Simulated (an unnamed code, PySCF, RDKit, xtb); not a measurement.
**CH2BrF: a search for the lowest isomer**

Task: start from the formula CH2BrF, draw up candidate structures, narrow them down in stages, and characterise the one that lies lowest at 298.15 K.

Plan: many cheap relaxations first (GFN2-xTB), then density-functional screening, relaxation at PBE0-D4/def2-TZVP, vibrations and a final energy. The numbers are computed, not measured.

## (1) Possible bonding patterns

All bonding patterns within simple valence rules are listed by program: one Lewis structure each, at most two rings and one unusual centre or charged pair. O–O, O–halogen and N–halogen bonds and N–N–N chains are not drawn. That gives 1 candidate.

| label | SMILES | spin |
| --- | --- | --- |
| c338 | FCBr | singlet |

Candidates are built by distance geometry, with a force field where one applies, in up to four conformers (letters a to d). 16 starts with atoms placed at random are added, to find patterns that the rules miss.

## (2) First filter: tight binding

All 17 starts are relaxed the same way. One of them, c362 (atoms placed at random), in full:

File start.xyz:

```xyz
5
c362
C     -0.690030    -0.777070     1.013360
Br    -0.042620     1.389060     0.487530
F     -1.135090     0.288170    -0.283580
H     -1.597470    -0.295030     0.120430
H     -0.362780    -0.005410     0.550410
```

Launch:

```
xtb start.xyz --gfn 2 --opt
```

Output (excerpt; [...] marks lines left out):

```text
* xtb version 6.7.1
[...]
          :  # basis functions                  20          :
[...]
          :  # electrons                        20          :
[...]
          :  Hamiltonian                  GFN2-xTB          :
[...]
          :  net charge                          0          :
          :  unpaired electrons                  0          :
[...]
   *** convergence criteria satisfied after 16 iterations ***
[...]
   *** GEOMETRY OPTIMIZATION CONVERGED AFTER 25 ITERATIONS ***
[...]
   *** convergence criteria satisfied after 3 iterations ***
[...]
         ::                     SUMMARY                     ::
         :::::::::::::::::::::::::::::::::::::::::::::::::::::
         :: total energy             -11.961633720684 Eh    ::
         :: gradient norm              0.000518149856 Eh/a0 ::
         :: HOMO-LUMO gap              5.087623284040 eV    ::
         ::.................................................::
         :: SCC energy               -12.009606955324 Eh    ::
         :: -> isotropic ES            0.016577368655 Eh    ::
         :: -> anisotropic ES          0.001863289686 Eh    ::
         :: -> anisotropic XC         -0.006290016917 Eh    ::
         :: -> dispersion             -0.001729434488 Eh    ::
         :: repulsion energy           0.047973234640 Eh    ::
         :: add. restraining           0.000000000000 Eh    ::
         :: total charge               0.000000000000 e     ::
         :::::::::::::::::::::::::::::::::::::::::::::::::::::
[...]
        10        2.0000           -0.4309721             -11.7273 (HOMO)
        11                         -0.2440054              -6.6397 (LUMO)
[...]
     #   Z          covCN         q      C6AA      α(0)
     1   6 C        3.547     0.176    18.686     6.325
     2  35 Br       0.969    -0.134   188.690    22.148
     3   9 F        0.836    -0.205    11.283     3.968
     4   1 H        0.925     0.081     1.964     2.191
     5   1 H        0.925     0.081     1.964     2.191
[...]
     #   Z sym  total        # sym  WBO       # sym  WBO       # sym  WBO
 ---------------------------------------------------------------------------
     1   6 C    3.890 --     3 F    0.988     4 H    0.968     5 H    0.968
                             2 Br   0.966
     2  35 Br   1.038 --     1 C    0.966
     3   9 F    1.075 --     1 C    0.988
     4   1 H    0.993 --     1 C    0.968
     5   1 H    0.993 --     1 C    0.968
 ---------------------------------------------------------------------------
[...]
molecular dipole:
                 x           y           z       tot (Debye)
 q only:       -0.140      -0.546       0.522
   full:       -0.372      -1.154       0.382       3.231
molecular quadrupole (traceless):
[...]
          | TOTAL ENERGY              -11.961633720684 Eh   |
          | GRADIENT NORM               0.000518149856 Eh/α |
          | HOMO-LUMO GAP               5.087623284040 eV   |
           -------------------------------------------------
[...]
```

## (3) Distinct minima at GFN2-xTB

17 of the 17 relaxations converged; 10 ended on a minimum already found. 7 distinct structures remain:

```csv
label,start,SMILES after,spin,energy (kcal/mol),note
c862,random and drawn,FCBr,singlet,0.0,
c418,random,[F][CH][BrH] ‡,singlet,77.1,
c811,random,Br.[CH]F,singlet,91.3,fell apart
c994,random,F.[CH]Br,singlet,93.6,fell apart
c210,random,F.[CH]Br,singlet,93.6,fell apart
c928,random,[CH][BrH][F] ‡,singlet,140.6,
c440,random,[C][BrH].[FH] ‡,singlet,167.3,fell apart
```

‡ marks the bonded skeleton alone, with all bonds drawn single: no Lewis structure was assigned that passes a check against the bond lengths.

## (4) Screening with a density functional

A choice of the minima (the low ones first, few conformers of a pattern, up to a cap) and the lowest that fell apart get a single point at r2SCAN-D4/def2-SVP on the tight-binding geometry, and one at HF/STO-3G for comparison. The lowest singlets are also tried as triplets at the same geometry (label ending in t). The first, c862:

File input.yaml:

```yaml
crystal:
  periodic: [false, false, false]
  atoms:
    - symbol: C
      position_ang: [-0.517363, -0.445815, 0.761665]
    - symbol: Br
      position_ang: [1.322104, 0.063957, 1.140885]
    - symbol: F
      position_ang: [-0.546426, -1.633361, 0.133717]
    - symbol: H
      position_ang: [-1.047876, -0.533377, 1.713031]
    - symbol: H
      position_ang: [-0.951569, 0.313476, 0.106511]
basis:
  gaussian:
    orbitals: def2-SVP
hamiltonian:
  xc: r2scan
  dispersion: d4
scf:
  lower_state_search: off
```

Launch:

```
dft run input.yaml --threads 2 --pin off --max-ram 4350MiB --events-out events.jsonl --progress --plain --runs-dir runs
```

Output (excerpt; [...] marks lines left out):

```text
Warning: RAYON_NUM_THREADS=2 ignored (pool sized by the plan → 2); use --threads N
Functional definition: r2SCAN
  name "r2SCAN"
[...]
767 factors; their error is unknown
[...]
mean field -73818.98326137 eV, -2712.7975985513 hartree, gradient 3.3e-6 eV, S^2 0.000000; 0 other end points of the search recorded, 0 dependent functions left out
reference -73818.98326696 eV, -2712.7975987567 hartree; 26, 26 occupied and 44, 44 virtual orbitals, 767 factors
Total energy: -73818.99790213 eV, -2712.7981365894 hartree
Checks for a lower state left out: stability, starts, cluster_reference, orbital_swaps, neighbouring_geometries, increment
```

Wall time 1.6 s (2 threads of Intel Xeon at 2.50GHz (Skylake/Cascade Lake), shared host).

Relative energies in kcal/mol, each column from its lowest structure that stays in one piece:

```
label          SMILES     spin  GFN2-xTB  HF/STO-3G  r2SCAN-D4/def2-SVP
 c862            FCBr  singlet       0.0        0.0                 0.0
 c811        Br.[CH]F  singlet      91.3       95.1                87.7
 c418  [F][CH][BrH] ‡  singlet      77.1      115.8                95.1
c862t            FCBr  triplet         –          –               134.3
c418t  [F][CH][BrH] ‡  triplet         –          –               139.4
 c928  [CH][BrH][F] ‡  singlet     140.6      357.4               168.5
c928t  [CH][BrH][F] ‡  triplet         –          –               204.9
```

‡ marks the bonded skeleton alone, with all bonds drawn single: no Lewis structure was assigned that passes a check against the bond lengths.

## (5) Refinement at PBE0-D4/def2-TZVP

3 candidates are relaxed at PBE0-D4/def2-TZVP (chosen among the lowest in one piece, with other spins of them). The first, c862:

File input.yaml:

```yaml
crystal:
  periodic: [false, false, false]
  atoms:
    - {symbol: C, position_ang: [-0.517363, -0.445815, 0.761665]}
    - {symbol: Br, position_ang: [1.322104, 0.063957, 1.140885]}
    - {symbol: F, position_ang: [-0.546426, -1.633361, 0.133717]}
    - {symbol: H, position_ang: [-1.047876, -0.533377, 1.713031]}
    - {symbol: H, position_ang: [-0.951569, 0.313476, 0.106511]}
basis:
  gaussian:
    orbitals: def2-TZVP
hamiltonian:
  xc: pbe0
  dispersion: d4
scf:
  lower_state_search: "off"
relax:
  f_tol: 0.003
```

Launch:

```
dft run input.yaml --threads 2 --pin off --max-ram 4350MiB --events-out events.jsonl --progress --plain --runs-dir runs
```

Output (excerpt; [...] marks lines left out):

```text
Warning: RAYON_NUM_THREADS=2 ignored (pool sized by the plan → 2); use --threads N
[...]
Functional definition: PBE0
  name "PBE0"
[...]
837 factors; their error is unknown
[...]
mean field -73822.21362137 eV, -2712.9163120919 hartree, gradient 8.2e-6 eV, S^2 0.000000; 0 other end points of the search recorded, 0 dependent functions left out
[...]
reference -73822.21364179 eV, -2712.9163128420 hartree; 26, 26 occupied and 96, 96 virtual orbitals, 837 factors
relax step   1: F+E_penalty+E_count = -73822.26849285 eV  Δ(F+E_penalty+E_count) = +0.000e0 eV  max|allowed force component| = 3.357e-1 eV/Å  Δτ_max = 0.0000 Å  (16 SCF iters, accepted)
[...]
relax step   4: F+E_penalty+E_count = -73822.27576591 eV  Δ(F+E_penalty+E_count) = -8.039e-5 eV  max|allowed force component| = 2.017e-2 eV/Å  Δτ_max = 0.0023 Å  (22 SCF iters, accepted)
[...]
relax step   5: F+E_penalty+E_count = -73822.27577578 eV  Δ(F+E_penalty+E_count) = -9.864e-6 eV  max|allowed force component| = 1.416e-3 eV/Å  Δτ_max = 0.0007 Å  (23 SCF iters, accepted)
Total energy: -73822.27579612 eV, -2712.9185969718 hartree
Atom 0 at    -0.519464    -0.451055     0.758759 Å, force     0.000894    -0.001009    -0.000500 eV/Å
Atom 1 at     1.304012     0.069683     1.142756 Å, force    -0.000868    -0.000229    -0.000170 eV/Å
Atom 2 at    -0.551769    -1.645478     0.127083 Å, force    -0.000052     0.001416     0.000748 eV/Å
Atom 3 at    -1.035003    -0.526189     1.714116 Å, force     0.000031     0.000072    -0.000345 eV/Å
Atom 4 at    -0.938906     0.317918     0.113096 Å, force    -0.000004    -0.000251     0.000267 eV/Å
Dipole moment:    -0.309906     0.182799     0.077776 e Å
Checks for a lower state left out: stability, starts, cluster_reference, orbital_swaps, neighbouring_geometries, increment
```

Wall time 14 s (2 threads of Intel Xeon at 2.50GHz (Skylake/Cascade Lake), shared host).

Energy change by step (eV): 0.0000, -0.0068, -0.0072, -0.0073, -0.0073.

After the run. Bond lengths: C1–Br2 1.935 Å, C1–F3 1.352 Å, C1–H4 1.088 Å, C1–H5 1.088 Å. Angles: Br2–C1–F3 110.7°, Br2–C1–H4 106.9°, Br2–C1–H5 106.9°, F3–C1–H4 109.8°, F3–C1–H5 109.8°, H4–C1–H5 112.8°.

## (6) Ranking at PBE0-D4/def2-TZVP

| label | spin | r2SCAN-D4/def2-SVP (kcal/mol) | PBE0-D4/def2-TZVP, relaxed (kcal/mol) | time | note |
| --- | --- | --- | --- | --- | --- |
| c862 | singlet | 0.0 | 0.0 | 14 s |  |
| c418 | singlet | 95.1 | 0.0 | 81 s | same minimum as c862 |
| c862t | triplet | 134.3 | 73.1 | 5.4 min | fell apart ([Br].[CH2]F) |

c862: Bond lengths: C1–Br2 1.935 Å, C1–F3 1.352 Å, C1–H4 1.088 Å, C1–H5 1.088 Å. Angles: Br2–C1–F3 110.7°, Br2–C1–H4 106.9°, Br2–C1–H5 106.9°, F3–C1–H4 109.8°, F3–C1–H5 109.8°, H4–C1–H5 112.8°.

c418: Bond lengths: C1–Br2 1.935 Å, C1–F3 1.352 Å, C1–H4 1.088 Å, C1–H5 1.088 Å. Angles: Br2–C1–F3 110.7°, Br2–C1–H4 106.9°, Br2–C1–H5 106.9°, F3–C1–H4 109.8°, F3–C1–H5 109.8°, H4–C1–H5 112.8°.

c862t: Bond lengths: C1–F3 1.336 Å, C1–H4 1.081 Å, C1–H5 1.081 Å. Angles: F3–C1–H4 114.9°, F3–C1–H5 114.9°, H4–C1–H5 124.9°.

## (7) Are they minima? Harmonic frequencies

The lowest few in one piece go on as finalists (c862t drops out). Harmonic vibrations at PBE0-D4/def2-TZVP test each finalist and give the zero-point energy and the thermal terms. The first, c862:

File input.yaml:

```yaml
crystal:
  periodic: [false, false, false]
  atoms:
    - symbol: C
      position_ang: [-0.519464, -0.451055, 0.758759]
    - symbol: Br
      position_ang: [1.304012, 0.069683, 1.142756]
    - symbol: F
      position_ang: [-0.551769, -1.645478, 0.127083]
    - symbol: H
      position_ang: [-1.035003, -0.526189, 1.714116]
    - symbol: H
      position_ang: [-0.938906, 0.317918, 0.113096]
basis:
  gaussian:
    orbitals: def2-TZVP
hamiltonian:
  xc: {name: PBE0}
  dispersion: d4
scf:
  lower_state_search: off
phonons: {}
```

Launch:

```
dft run input.yaml --threads 2 --pin off --max-ram 4350MiB --events-out events.jsonl --progress --plain --runs-dir runs
```

Output (excerpt; [...] marks lines left out):

```text
Warning: RAYON_NUM_THREADS=2 ignored (pool sized by the plan → 2); use --threads N
Functional definition: PBE0
  name "PBE0"
[...]
837 factors; their error is unknown
[...]
mean field -73822.22088963 eV, -2712.9165791954 hartree, gradient 7.4e-6 eV, S^2 0.000000; 0 other end points of the search recorded, 0 dependent functions left out
[...]
reference -73822.22090995 eV, -2712.9165799421 hartree; 26, 26 occupied and 96, 96 virtual orbitals, 837 factors
[...]
837 factors; their error is unknown
mean field -73822.22074707 eV, -2712.9165739565 hartree, gradient 9.5e-7 eV, S^2 0.000000; 0 other end points of the search recorded, 0 dependent functions left out
[...]
reference -73822.22076738 eV, -2712.9165747029 hartree; 26, 26 occupied and 96, 96 virtual orbitals, 837 factors
[...]
837 factors; their error is unknown
[...]
reference -73822.22082453 eV, -2712.9165768028 hartree; 26, 26 occupied and 96, 96 virtual orbitals, 837 factors
Total energy: -73822.27579572 eV, -2712.9185969569 hartree
Atom 0 at    -0.519464    -0.451055     0.758759 Å, force     0.000902    -0.001033    -0.000491 eV/Å
Atom 1 at     1.304012     0.069683     1.142756 Å, force    -0.000864    -0.000231    -0.000174 eV/Å
Atom 2 at    -0.551769    -1.645478     0.127083 Å, force    -0.000047     0.001431     0.000752 eV/Å
Atom 3 at    -1.035003    -0.526189     1.714116 Å, force     0.000023     0.000074    -0.000342 eV/Å
Atom 4 at    -0.938906     0.317918     0.113096 Å, force    -0.000013    -0.000240     0.000254 eV/Å
Dipole moment:    -0.309906     0.182799     0.077776 e Å
Vibrations: 317.02 657.93 946.06 1116.52 1252.80 1337.17 1491.76 3105.51 3188.27 cm⁻¹, zero-point energy 0.831503 eV
Checks for a lower state left out: stability, starts, cluster_reference, orbital_swaps, neighbouring_geometries, increment
```

Run time: 60 s. Hardware: 2 threads of Intel Xeon at 2.50GHz (Skylake/Cascade Lake), shared host.

## (8) Zero-point energy and free-energy terms

At 298.15 K and 1 atm, ideal gas, rigid rotor and harmonic oscillator:

```
label  SMILES     spin  point group  lowest mode (cm⁻¹)  zero-point (kcal/mol)  G − E (kcal/mol)
 c862    FCBr  singlet           Cs                 317                   19.2               2.3
```

## (9) Last filter: a higher level

Each finalist gets a single point at CCSD(T)/def2-TZVPP.

c862, CCSD(T)/def2-TZVPP:

input.yaml, as its differences from that of step 7:

```diff
@@ -15,8 +15,5 @@
   gaussian:
-    orbitals: def2-TZVP
-hamiltonian:
-  xc: {name: PBE0}
-  dispersion: d4
-scf:
-  lower_state_search: off
-phonons: {}
+    orbitals: def2-TZVPP
+correlation:
+  method: ccsd_t
+  frozen_orbitals: {H: 0, Br: 9, F: 1, C: 1}
```

Launch:

```
dft run input.yaml --threads 2 --pin off --max-ram 4350MiB --events-out events.jsonl --progress --plain --runs-dir runs
```

Output (excerpt; [...] marks lines left out):

```text
Warning: RAYON_NUM_THREADS=2 ignored (pool sized by the plan → 2); use --threads N
Functional definition: HF
  name "HF"
[...]
881 factors; integrals over basis functions are off by at most 9.4e-4 eV
[...]
mean field -73768.30119618 eV, -2710.9350670090 hartree, gradient 1.4e-6 eV, S^2 0.000000; 0 other end points of the search recorded, 0 dependent functions left out
11 core orbitals not correlated: weight in the atoms' cores, before any rotation towards them, 1.000 or more for the frozen orbitals, at most 0.000 for the correlated occupied ones
reference -73768.30119618 eV, -2710.9350670090 hartree; 15, 15 occupied and 112, 112 virtual orbitals, 881 factors
second order -18.98701288 eV of doubles, -0.00000000 eV of singles
cycle   1  -18.92584130 eV  change    6.1e-2 eV  update   8.3e-2
[...]
cycle   9  -19.40277109 eV  change   -1.4e-5 eV  update   1.9e-5
perturbative correction -0.65254793 eV, -0.0239806943 hartree
Total energy: -73788.35651520 eV, -2711.6720863891 hartree
```

Wall time 20 s (2 threads of Intel Xeon at 2.50GHz (Skylake/Cascade Lake), shared host); peak memory 0.62 GiB.

## (10) The ranking

Energies in kcal/mol from c862; G adds the thermal terms to the CCSD(T)/def2-TZVPP energy. The columns left of the relaxed level are at the tight-binding geometries.

```csv
label,SMILES,spin,GFN2-xTB,HF/STO-3G,r2SCAN-D4/def2-SVP,PBE0-D4/def2-TZVP,HF/def2-TZVPP,MP2/def2-TZVPP,CCSD(T)/def2-TZVPP,G,share at equilibrium,T1
c862,FCBr,singlet,0.0,0.0,0.0,0.0,0.0,0.0,0.0,0.0,100.0 %,0.009
```

Lowest found: c862, `FCBr`, a singlet of point group Cs. Bond lengths: C1–Br2 1.935 Å, C1–F3 1.352 Å, C1–H4 1.088 Å, C1–H5 1.088 Å. Angles: Br2–C1–F3 110.7°, Br2–C1–H4 106.9°, Br2–C1–H5 106.9°, F3–C1–H4 109.8°, F3–C1–H5 109.8°, H4–C1–H5 112.8°.

```xyz
5

C    -0.5195   -0.4511    0.7588
Br    1.3040    0.0697    1.1428
F    -0.5518   -1.6455    0.1271
H    -1.0350   -0.5262    1.7141
H    -0.9389    0.3179    0.1131
```

## (11) Density, orbitals and dipole (PBE0/def2-TZVPD)

File input.yaml:

```yaml
crystal:
  periodic: [false, false, false]
  atoms:
    - {symbol: C, position_ang: [-0.519464, -0.451055, 0.758759]}
    - {symbol: Br, position_ang: [1.304012, 0.069683, 1.142756]}
    - {symbol: F, position_ang: [-0.551769, -1.645478, 0.127083]}
    - {symbol: H, position_ang: [-1.035003, -0.526189, 1.714116]}
    - {symbol: H, position_ang: [-0.938906, 0.317918, 0.113096]}
basis:
  gaussian:
    orbitals: def2-TZVPD
hamiltonian:
  xc: pbe0
output:
  forces: true
  orbitals: {seedname: orbitals}
```

Launch:

```
dft run input.yaml --threads 2 --pin off --max-ram 4350MiB --events-out events.jsonl --progress --plain --runs-dir runs
```

Output (excerpt; [...] marks lines left out):

```text
Warning: RAYON_NUM_THREADS=2 ignored (pool sized by the plan → 2); use --threads N
Functional definition: PBE0
  name "PBE0"
[...]
945 factors; their error is unknown
[...]
mean field -73822.26609389 eV, -2712.9182404212 hartree, gradient 2.6e-5 eV, S^2 0.000000; 0 other end points of the search recorded, 0 dependent functions left out
[...]
reference -73822.26613159 eV, -2712.9182418068 hartree; 26, 26 occupied and 126, 126 virtual orbitals, 945 factors
Total energy: -73822.26613159 eV, -2712.9182418068 hartree
Atom 0 at    -0.519464    -0.451055     0.758759 Å, force     0.009412     0.041769     0.022587 eV/Å
Atom 1 at     1.304012     0.069683     1.142756 Å, force     0.000590    -0.002302    -0.001178 eV/Å
Atom 2 at    -0.551769    -1.645478     0.127083 Å, force    -0.002661    -0.030592    -0.016289 eV/Å
Atom 3 at    -1.035003    -0.526189     1.714116 Å, force    -0.003618    -0.003978    -0.003432 eV/Å
Atom 4 at    -0.938906     0.317918     0.113096 Å, force    -0.003723    -0.004897    -0.001688 eV/Å
Dipole moment:    -0.304428     0.184802     0.079161 e Å
```

Wall time 6.3 s (2 threads of Intel Xeon at 2.50GHz (Skylake/Cascade Lake), shared host).

## (12) Frequencies after a tight-binding relaxation (GFN2-xTB)

File start.xyz:

```xyz
5
c862
C     -0.519464    -0.451055     0.758759
Br     1.304012     0.069683     1.142756
F     -0.551769    -1.645478     0.127083
H     -1.035003    -0.526189     1.714116
H     -0.938906     0.317918     0.113096
```

Launch:

```
xtb start.xyz --gfn 2 --ohess tight
```

Output (excerpt; [...] marks lines left out):

```text
* xtb version 6.7.1
[...]
          :  # basis functions                  20          :
[...]
          :  # electrons                        20          :
[...]
          :  Hamiltonian                  GFN2-xTB          :
[...]
          :  net charge                          0          :
          :  unpaired electrons                  0          :
[...]
   *** convergence criteria satisfied after 12 iterations ***
[...]
   *** GEOMETRY OPTIMIZATION CONVERGED AFTER 5 ITERATIONS ***
[...]
   *** convergence criteria satisfied after 3 iterations ***
[...]
         ::                     SUMMARY                     ::
         :::::::::::::::::::::::::::::::::::::::::::::::::::::
         :: total energy             -11.961634457039 Eh    ::
         :: gradient norm              0.000184771841 Eh/a0 ::
         :: HOMO-LUMO gap              5.091880416354 eV    ::
         ::.................................................::
         :: SCC energy               -12.009614156136 Eh    ::
         :: -> isotropic ES            0.016585360537 Eh    ::
         :: -> anisotropic ES          0.001861748822 Eh    ::
         :: -> anisotropic XC         -0.006303454390 Eh    ::
         :: -> dispersion             -0.001729367195 Eh    ::
         :: repulsion energy           0.047979699097 Eh    ::
         :: add. restraining           0.000000000000 Eh    ::
         :: total charge               0.000000000000 e     ::
         :::::::::::::::::::::::::::::::::::::::::::::::::::::
[...]
        10        2.0000           -0.4310143             -11.7285 (HOMO)
        11                         -0.2438911              -6.6366 (LUMO)
[...]
     #   Z          covCN         q      C6AA      α(0)
     1   6 C        3.547     0.176    18.685     6.325
     2  35 Br       0.968    -0.134   188.686    22.148
     3   9 F        0.835    -0.205    11.286     3.969
     4   1 H        0.925     0.082     1.963     2.191
     5   1 H        0.925     0.082     1.963     2.191
[...]
          | TOTAL ENERGY              -11.961634457039 Eh   |
          | TOTAL ENTHALPY            -11.928423730225 Eh   |
          | TOTAL FREE ENERGY         -11.959908142008 Eh   |
          | GRADIENT NORM               0.000184781928 Eh/α |
[...]
```

[end of part 1 of 2]
